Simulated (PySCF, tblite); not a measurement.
# C₈H₁₇As: geometry, infrared bands, NMR shifts and core binding energies, part 2 of 2

tblite 0.8.0 and PySCF 2.14.0. Atoms count from 0. Earlier steps stand in the parts before.

**6. NMR shieldings: KT3/pcSseg-1**

What the job is given:

```
{"job": {"kind": "nmr", "xc": "KT3", "basis": "pcSseg-1", "pop": false}, "charge": 0, "multiplicity": 1}
C     -2.321918     0.457990     1.087751
C     -1.906488    -0.295766    -0.172509
C     -2.738000     0.152589    -1.369524
C     -0.390099    -0.226035    -0.463546
C      0.422566    -1.019360     0.566028
C      1.896063    -1.212486     0.212559
C      2.684187     0.089268     0.117905
As     1.959947     1.200027    -1.351223
C      0.127974     1.207005    -0.605115
H     -1.745750     0.142103     1.970239
H     -3.386155     0.284186     1.310081
H     -2.188191     1.544945     0.968262
H     -2.127975    -1.366257    -0.005701
H     -2.603266     1.225981    -1.579485
H     -3.811563    -0.007720    -1.185133
H     -2.465354    -0.402991    -2.280414
H     -0.247706    -0.732769    -1.438644
H      0.355357    -0.520131     1.549360
H     -0.044775    -2.010331     0.693098
H      2.363164    -1.865100     0.970059
H      1.970121    -1.761095    -0.744349
H      3.747623    -0.107833    -0.086948
H      2.623667     0.645950     1.066473
H      2.383267     2.549214    -0.770205
H      0.130279     1.717490     0.370236
H     -0.505841     1.793913    -1.287173
```

With the program's defaults for keys left out, this is: GIAO KT3/pcSseg-1 NMR shielding, non-relativistic, gas phase.

The log of the run:

```text
coarse grid: 90800 points
cycle   1  E = -2564.1038835780  dE = -3.180e-01  |g| = 7.872e-01  |ddm| = 4.552e+00
cycle   2  E = -2563.8433773252  dE =  2.605e-01  |g| = 1.195e+00  |ddm| = 2.079e+00
cycle   3  E = -2564.2353313945  dE = -3.920e-01  |g| = 1.969e-01  |ddm| = 1.567e+00
cycle   4  E = -2564.2447083471  dE = -9.377e-03  |g| = 8.557e-02  |ddm| = 3.572e-01
cycle   5  E = -2564.2466239338  dE = -1.916e-03  |g| = 1.731e-02  |ddm| = 9.666e-02
cycle   6  E = -2564.2466952870  dE = -7.135e-05  |g| = 4.738e-03  |ddm| = 2.388e-02
cycle   7  E = -2564.2467006446  dE = -5.358e-06  |g| = 1.821e-03  |ddm| = 6.788e-03
final grid: 194064 points
cycle   8  E = -2564.2466964634  dE =  1.722e-06  |g| = 3.236e-03  |ddm| = 7.328e-03
cycle   9  E = -2564.2466885374  dE =  7.926e-06  |g| = 6.167e-03  |ddm| = 1.066e-02
cycle  10  E = -2564.2466993759  dE = -1.084e-05  |g| = 3.480e-04  |ddm| = 7.128e-03
cycle  11  E = -2564.2466994034  dE = -2.749e-08  |g| = 4.807e-05  |ddm| = 3.646e-04
cycle  12  E = -2564.2466994041  dE = -6.303e-10  |g| = 9.981e-06  |ddm| = 7.409e-05
converged SCF energy = -2564.2466994041

GIAO shielding tensors (ppm)
atom      isotropic    diamagn.    paramagn.     s11        s22        s33       span
  0 C      165.987     247.774     -81.787    156.569    158.310    183.082     26.513
  1 C      142.730     245.953    -103.223    128.541    141.970    157.678     29.137
  2 C      159.451     245.987     -86.536    137.001    156.525    184.826     47.825
  3 C      137.317     250.218    -112.901    121.026    137.548    153.378     32.353
  4 C      143.840     248.428    -104.588    131.424    145.930    154.168     22.744
  5 C      151.211     246.971     -95.760    144.806    151.481    157.346     12.540
  6 C      159.681     248.266     -88.585    153.789    156.576    168.677     14.889
  7 As    1511.678    2878.336   -1366.658   1480.543   1522.050   1532.442     51.899
  8 C      163.388     249.131     -85.743    155.790    163.530    170.844     15.054
  9 H       30.277      31.872      -1.595     24.807     30.221     35.804     10.997
 10 H       30.649      28.716       1.933     26.324     28.024     37.600     11.276
 11 H       30.691      31.366      -0.675     26.517     30.458     35.099      8.582
 12 H       29.947      33.254      -3.307     26.458     28.799     34.585      8.127
 13 H       30.251      30.544      -0.294     26.154     30.200     34.399      8.245
 14 H       30.351      27.619       2.732     25.940     27.937     37.177     11.237
 15 H       30.458      30.026       0.432     26.029     28.489     36.856     10.827
 16 H       30.158      35.273      -5.115     26.245     31.504     32.724      6.480
 17 H       30.009      33.698      -3.689     25.454     30.835     33.739      8.285
 18 H       29.998      32.982      -2.984     24.606     30.124     35.263     10.658
 19 H       29.212      28.723       0.489     23.370     27.610     36.656     13.286
 20 H       29.742      30.724      -0.982     26.269     28.029     34.930      8.661
 21 H       29.872      28.393       1.479     24.536     27.432     37.649     13.114
 22 H       29.415      30.775      -1.360     24.970     27.546     35.730     10.760
 23 H       27.785      29.800      -2.015     21.920     22.791     38.643     16.723
 24 H       29.755      33.464      -3.709     23.534     30.708     35.022     11.488
 25 H       29.916      32.831      -2.915     23.105     30.637     36.006     12.901
```

Run time: 1.7 min. Hardware: 1 thread of Arm Neoverse V1, shared host; peak memory 1.1 GiB.

This run: δ C3 45.0, C1 39.6, C4 38.5, C5 31.1, H23 3.54, H19 2.11 ppm.

**7. X-ray photoelectron lines: SCAN, X2C**

Settings changed since step 6:

```diff
@@ -1,2 +1,2 @@
-{"job": {"kind": "nmr", "xc": "KT3", "basis": "pcSseg-1", "pop": false}, "charge": 0, "multiplicity": 1}
+{"job": {"kind": "xps"}, "charge": 0, "multiplicity": 1}
 C     -2.321918     0.457990     1.087751
```

Level: delta-SCF UKS SCAN, pcX-2 on the ionised atom, pcseg-1 elsewhere, spin-free X2C.

The log of the run:

```text
ground state, core basis on atom 0 (C), 255 functions
  cycle   1  E = -2570.28281071  |g| = 6.66e-01
  cycle   2  E = -2570.12523837  |g| = 9.98e-01
  cycle   3  E = -2570.40461198  |g| = 1.26e-01
  cycle   4  E = -2570.40895592  |g| = 4.55e-02
  cycle   5  E = -2570.40947789  |g| = 1.39e-02
  cycle   6  E = -2570.40952575  |g| = 3.80e-03
  cycle   7  E = -2570.40953428  |g| = 1.70e-03
  cycle   8  E = -2570.40952861  |g| = 3.94e-04
  E(ground) = -2570.33142473 Eh
hole in C 1s of atom 0
  cycle   1  E = -2559.17716110  |g| = 1.51e+00
  cycle   2  E = -2556.65953787  |g| = 2.36e+00
  cycle   3  E = -2559.55576200  |g| = 5.29e-01
  cycle   4  E = -2559.70618658  |g| = 2.55e-01
  cycle   5  E = -2559.73855254  |g| = 9.13e-02
  cycle   6  E = -2559.74236737  |g| = 3.12e-02
  cycle   7  E = -2559.74289342  |g| = 1.05e-02
  cycle   8  E = -2559.74295204  |g| = 4.21e-03
  cycle   9  E = -2559.74296294  |g| = 1.58e-03
  cycle  10  E = -2559.74296423  |g| = 7.63e-04
  cycle  11  E = -2559.74296378  |g| = 3.06e-04
  E(ion) = -2559.66405559 Eh   <S^2> = 0.7677   hole on atom = 1.000   binding energy = 290.274 eV
ground state, core basis on atom 1 (C), 255 functions
  cycle   1  E = -2570.41080905  |g| = 5.94e-02
  cycle   2  E = -2570.41074613  |g| = 2.61e-02
  cycle   3  E = -2570.41081002  |g| = 2.06e-02
  cycle   4  E = -2570.41091643  |g| = 2.17e-03
  cycle   5  E = -2570.41091879  |g| = 4.27e-04
  E(ground) = -2570.33268828 Eh
hole in C 1s of atom 1
  cycle   1  E = -2559.16192125  |g| = 1.52e+00
  cycle   2  E = -2555.86781004  |g| = 2.68e+00
  cycle   3  E = -2559.53720609  |g| = 5.63e-01
  cycle   4  E = -2559.71617345  |g| = 2.24e-01
  cycle   5  E = -2559.73960970  |g| = 8.90e-02
  cycle   6  E = -2559.74310218  |g| = 3.11e-02
  cycle   7  E = -2559.74361348  |g| = 1.05e-02
  cycle   8  E = -2559.74367690  |g| = 4.44e-03
  cycle   9  E = -2559.74368948  |g| = 1.71e-03
  cycle  10  E = -2559.74369289  |g| = 8.32e-04
  cycle  11  E = -2559.74369320  |g| = 3.85e-04
  E(ion) = -2559.66474336 Eh   <S^2> = 0.7710   hole on atom = 1.000   binding energy = 290.290 eV
ground state, core basis on atom 2 (C), 255 functions
  cycle   1  E = -2570.40935921  |g| = 5.79e-02
  cycle   2  E = -2570.40930897  |g| = 2.25e-02
  cycle   3  E = -2570.40933917  |g| = 2.01e-02
  cycle   4  E = -2570.40943358  |g| = 1.30e-03
  cycle   5  E = -2570.40943211  |g| = 1.62e-04
  E(ground) = -2570.33145661 Eh
hole in C 1s of atom 2
  cycle   1  E = -2559.17736261  |g| = 1.51e+00
  cycle   2  E = -2556.40360014  |g| = 2.36e+00
  cycle   3  E = -2559.53667548  |g| = 5.58e-01
  cycle   4  E = -2559.70665803  |g| = 2.57e-01
  cycle   5  E = -2559.73608536  |g| = 1.08e-01
  cycle   6  E = -2559.74141668  |g| = 3.74e-02
  cycle   7  E = -2559.74220483  |g| = 1.08e-02
  cycle   8  E = -2559.74227352  |g| = 4.68e-03
  cycle   9  E = -2559.74228711  |g| = 1.57e-03
  cycle  10  E = -2559.74228859  |g| = 7.40e-04
  cycle  11  E = -2559.74228907  |g| = 3.07e-04
  E(ion) = -2559.66352324 Eh   <S^2> = 0.7679   hole on atom = 1.000   binding energy = 290.289 eV
ground state, core basis on atom 3 (C), 255 functions
  cycle   1  E = -2570.41061036  |g| = 5.79e-02
  cycle   2  E = -2570.41057840  |g| = 2.00e-02
  cycle   3  E = -2570.41057948  |g| = 1.96e-02
  cycle   4  E = -2570.41067884  |g| = 1.62e-03
  cycle   5  E = -2570.41068235  |g| = 5.14e-04
  cycle   6  E = -2570.41067944  |g| = 1.01e-04
  E(ground) = -2570.33262177 Eh
hole in C 1s of atom 3
  cycle   1  E = -2559.16012407  |g| = 1.53e+00
  cycle   2  E = -2557.78882543  |g| = 2.25e+00
  cycle   3  E = -2559.67001238  |g| = 3.92e-01
  cycle   4  E = -2559.72672791  |g| = 1.82e-01
  cycle   5  E = -2559.74324597  |g| = 7.81e-02
  cycle   6  E = -2559.74612022  |g| = 1.58e-02
  cycle   7  E = -2559.74624720  |g| = 7.21e-03
  cycle   8  E = -2559.74627935  |g| = 2.69e-03
  cycle   9  E = -2559.74628252  |g| = 1.44e-03
  cycle  10  E = -2559.74628594  |g| = 8.25e-04
  cycle  11  E = -2559.74628695  |g| = 2.97e-04
  E(ion) = -2559.66713784 Eh   <S^2> = 0.7710   hole on atom = 1.000   binding energy = 290.223 eV
ground state, core basis on atom 4 (C), 255 functions
  cycle   1  E = -2570.41063083  |g| = 5.84e-02
  cycle   2  E = -2570.41058331  |g| = 2.33e-02
  cycle   3  E = -2570.41060146  |g| = 2.11e-02
  cycle   4  E = -2570.41071126  |g| = 2.23e-03
  cycle   5  E = -2570.41071557  |g| = 4.28e-04
  E(ground) = -2570.33232349 Eh
hole in C 1s of atom 4
  cycle   1  E = -2559.17008267  |g| = 1.52e+00
  cycle   2  E = -2558.18938126  |g| = 2.01e+00
  cycle   3  E = -2559.68702895  |g| = 3.61e-01
  cycle   4  E = -2559.73731248  |g| = 1.32e-01
  cycle   5  E = -2559.74480621  |g| = 5.62e-02
  cycle   6  E = -2559.74617863  |g| = 1.29e-02
  cycle   7  E = -2559.74624788  |g| = 7.92e-03
  cycle   8  E = -2559.74628469  |g| = 2.47e-03
  cycle   9  E = -2559.74628824  |g| = 1.19e-03
  cycle  10  E = -2559.74629134  |g| = 6.65e-04
  cycle  11  E = -2559.74629156  |g| = 1.93e-04
  E(ion) = -2559.66704091 Eh   <S^2> = 0.7695   hole on atom = 1.000   binding energy = 290.217 eV
ground state, core basis on atom 5 (C), 255 functions
  cycle   1  E = -2570.41036422  |g| = 5.85e-02
  cycle   2  E = -2570.41031281  |g| = 2.37e-02
  cycle   3  E = -2570.41034341  |g| = 2.10e-02
  cycle   4  E = -2570.41045113  |g| = 2.05e-03
  cycle   5  E = -2570.41045012  |g| = 4.15e-04
  E(ground) = -2570.33267600 Eh
hole in C 1s of atom 5
  cycle   1  E = -2559.16401752  |g| = 1.51e+00
  cycle   2  E = -2558.20286707  |g| = 2.00e+00
  cycle   3  E = -2559.67419376  |g| = 3.69e-01
  cycle   4  E = -2559.72388601  |g| = 1.62e-01
  cycle   5  E = -2559.73671099  |g| = 6.58e-02
  cycle   6  E = -2559.73875188  |g| = 1.30e-02
  cycle   7  E = -2559.73883568  |g| = 6.87e-03
  cycle   8  E = -2559.73886405  |g| = 3.00e-03
  cycle   9  E = -2559.73886986  |g| = 1.37e-03
  cycle  10  E = -2559.73887153  |g| = 7.93e-04
  cycle  11  E = -2559.73887313  |g| = 2.91e-04
  E(ion) = -2559.66019672 Eh   <S^2> = 0.7703   hole on atom = 1.000   binding energy = 290.413 eV
ground state, core basis on atom 6 (C), 255 functions
  cycle   1  E = -2570.41131534  |g| = 5.82e-02
  cycle   2  E = -2570.41126549  |g| = 2.36e-02
  cycle   3  E = -2570.41126428  |g| = 2.28e-02
  cycle   4  E = -2570.41139767  |g| = 3.09e-03
  cycle   5  E = -2570.41140018  |g| = 4.90e-04
  E(ground) = -2570.33339943 Eh
hole in C 1s of atom 6
  cycle   1  E = -2559.16426557  |g| = 1.52e+00
  cycle   2  E = -2558.17545750  |g| = 2.00e+00
  cycle   3  E = -2559.68579232  |g| = 3.81e-01
  cycle   4  E = -2559.74201074  |g| = 1.44e-01
  cycle   5  E = -2559.75186614  |g| = 6.02e-02
  cycle   6  E = -2559.75365956  |g| = 1.75e-02
  cycle   7  E = -2559.75382184  |g| = 6.68e-03
  cycle   8  E = -2559.75384924  |g| = 2.61e-03
  cycle   9  E = -2559.75385445  |g| = 1.03e-03
  cycle  10  E = -2559.75385700  |g| = 5.39e-04
  cycle  11  E = -2559.75385560  |g| = 1.82e-04
  E(ion) = -2559.67488615 Eh   <S^2> = 0.7726   hole on atom = 1.000   binding energy = 290.033 eV
ground state, core basis on atom 8 (C), 255 functions
  cycle   1  E = -2570.41076792  |g| = 5.70e-02
  cycle   2  E = -2570.41072084  |g| = 1.99e-02
  cycle   3  E = -2570.41066457  |g| = 2.45e-02
  cycle   4  E = -2570.41082135  |g| = 2.60e-03
  cycle   5  E = -2570.41082333  |g| = 5.80e-04
  cycle   6  E = -2570.41082497  |g| = 9.97e-05
  E(ground) = -2570.33281429 Eh
hole in C 1s of atom 8
  cycle   1  E = -2559.16555212  |g| = 1.52e+00
  cycle   2  E = -2558.06312062  |g| = 2.06e+00
  cycle   3  E = -2559.68261666  |g| = 3.97e-01
  cycle   4  E = -2559.74408209  |g| = 1.59e-01
  cycle   5  E = -2559.75662372  |g| = 5.78e-02
  cycle   6  E = -2559.75817601  |g| = 1.49e-02
  cycle   7  E = -2559.75828341  |g| = 6.99e-03
  cycle   8  E = -2559.75830973  |g| = 2.67e-03
  cycle   9  E = -2559.75831627  |g| = 1.01e-03
  cycle  10  E = -2559.75831525  |g| = 5.48e-04
  cycle  11  E = -2559.75831591  |g| = 1.61e-04
  E(ion) = -2559.67952034 Eh   <S^2> = 0.7720   hole on atom = 1.000   binding energy = 289.891 eV
```

Wall time 5.4 min (1 thread of Arm Neoverse V1, shared host); peak memory 0.78 GiB.

Binding energies by hole, beside the orbital energy of the ground state; the difference holds orbital relaxation and, for a density functional, its self-interaction error:

```tsv
hole	stands for	environment	ΔSCF (eV)	−ε (eV)	⟨S²⟩
C1s on C0	C0	methyl carbon	290.27	273.3	0.768
C1s on C1	C1	sp3 CH	290.29	273.7	0.771
C1s on C2	C2	methyl carbon	290.29	273.3	0.768
C1s on C3	C3	sp3 CH in a ring	290.22	273.8	0.771
C1s on C4	C4	sp3 CH2 in a ring	290.22	273.5	0.770
C1s on C5	C5	sp3 CH2 in a ring	290.41	273.7	0.770
C1s on C6	C6	sp3 CH2 bonded to As	290.03	273.7	0.773
C1s on C8	C8	sp3 CH2 bonded to As	289.89	273.6	0.772
```

**8. Comparing the runs: NMR shifts**

Shifts (ppm) of some atoms, chosen among heavy atoms and hydrogens apart, with basis size and wall time:

```tsv
run	C1	C5	C6	C8	H24	H16	As7	functions	time
PBE0/pcSseg-1	37.5	28.7	20.4	17.5	1.39	1.00	361	262	1.7 min
KT3/pcSseg-1	39.6	31.1	22.6	18.9	1.57	1.16	368	262	1.7 min
```

**9. Summary of results**

What follows sums up all 2 parts.

| quantity | value |
| --- | --- |
| strongest single infrared mode (GFN2-xTB) | 1843 cm⁻¹, 865 km/mol |
| zero-point energy (GFN2-xTB) | 143.8 kcal/mol |
| point group | C1 |
| rotational constants (main isotopes) | 1.89, 0.69, 0.57 GHz |
| 13C shifts against TMS (PBE0/pcSseg-1) | 43.6, 37.5, 37.5, 28.7, 22.9, 20.4, 17.5, 16.1 ppm |
| 1H shifts against TMS (PBE0/pcSseg-1, means over atoms taken as alike) | 3.63, 2.00, 1.76, 1.45, 1.39, 1.39, 1.29, 1.26, 1.24, 1.17, 1.00, 0.95, 0.76 ppm |
| 75As shifts against AsH3 (PBE0/pcSseg-1) | 361 ppm |
| surface potential, least and greatest | -0.95 V and 0.57 V |
| C1s binding energies, SCAN/pcX-2 | C5 290.41, C1 290.29, C2 290.29, C0 290.27, C3 290.22, C4 290.22, C6 290.03, C8 289.89 eV |
| range of the shift of As7 | 361 to 368 ppm |

The optimisation took 48 steps and gained 0.186 eV; among the close pairs (by a distance rule), C6–H22 changed most, from 1.127 to 1.093 Å (GFN2-xTB). All 72 modes are real, so the xTB geometry is a minimum. The strongest single mode, at 1843 cm⁻¹, moves mainly H23. GFN2-xTB is a fitted tight-binding method: band positions and strengths are rough. Its intensities can rank the bands wrongly. Over 5 steps the energy fell by 0.187 eV; of the close pairs, C1–C3 changed most, 1.583 to 1.546 Å (PBE0/def2-SVP). No frequency check was run at this level, so the end point may be a saddle. At PBE0/pcSseg-1: Shielding is most anisotropic at C2 (span 48 ppm, paramagnetic term -84 ppm). The C1s levels kept as sound span 0.52 eV, from C8 (sp3 CH2 bonded to As) up to C5 (sp3 CH2 in a ring). Across the 2 runs the shift of As7 moves most, between 361 (PBE0/pcSseg-1) and 368 ppm (KT3/pcSseg-1). Spin-orbit coupling is left out, which matters for shieldings and couplings at and beside the heavy atoms.
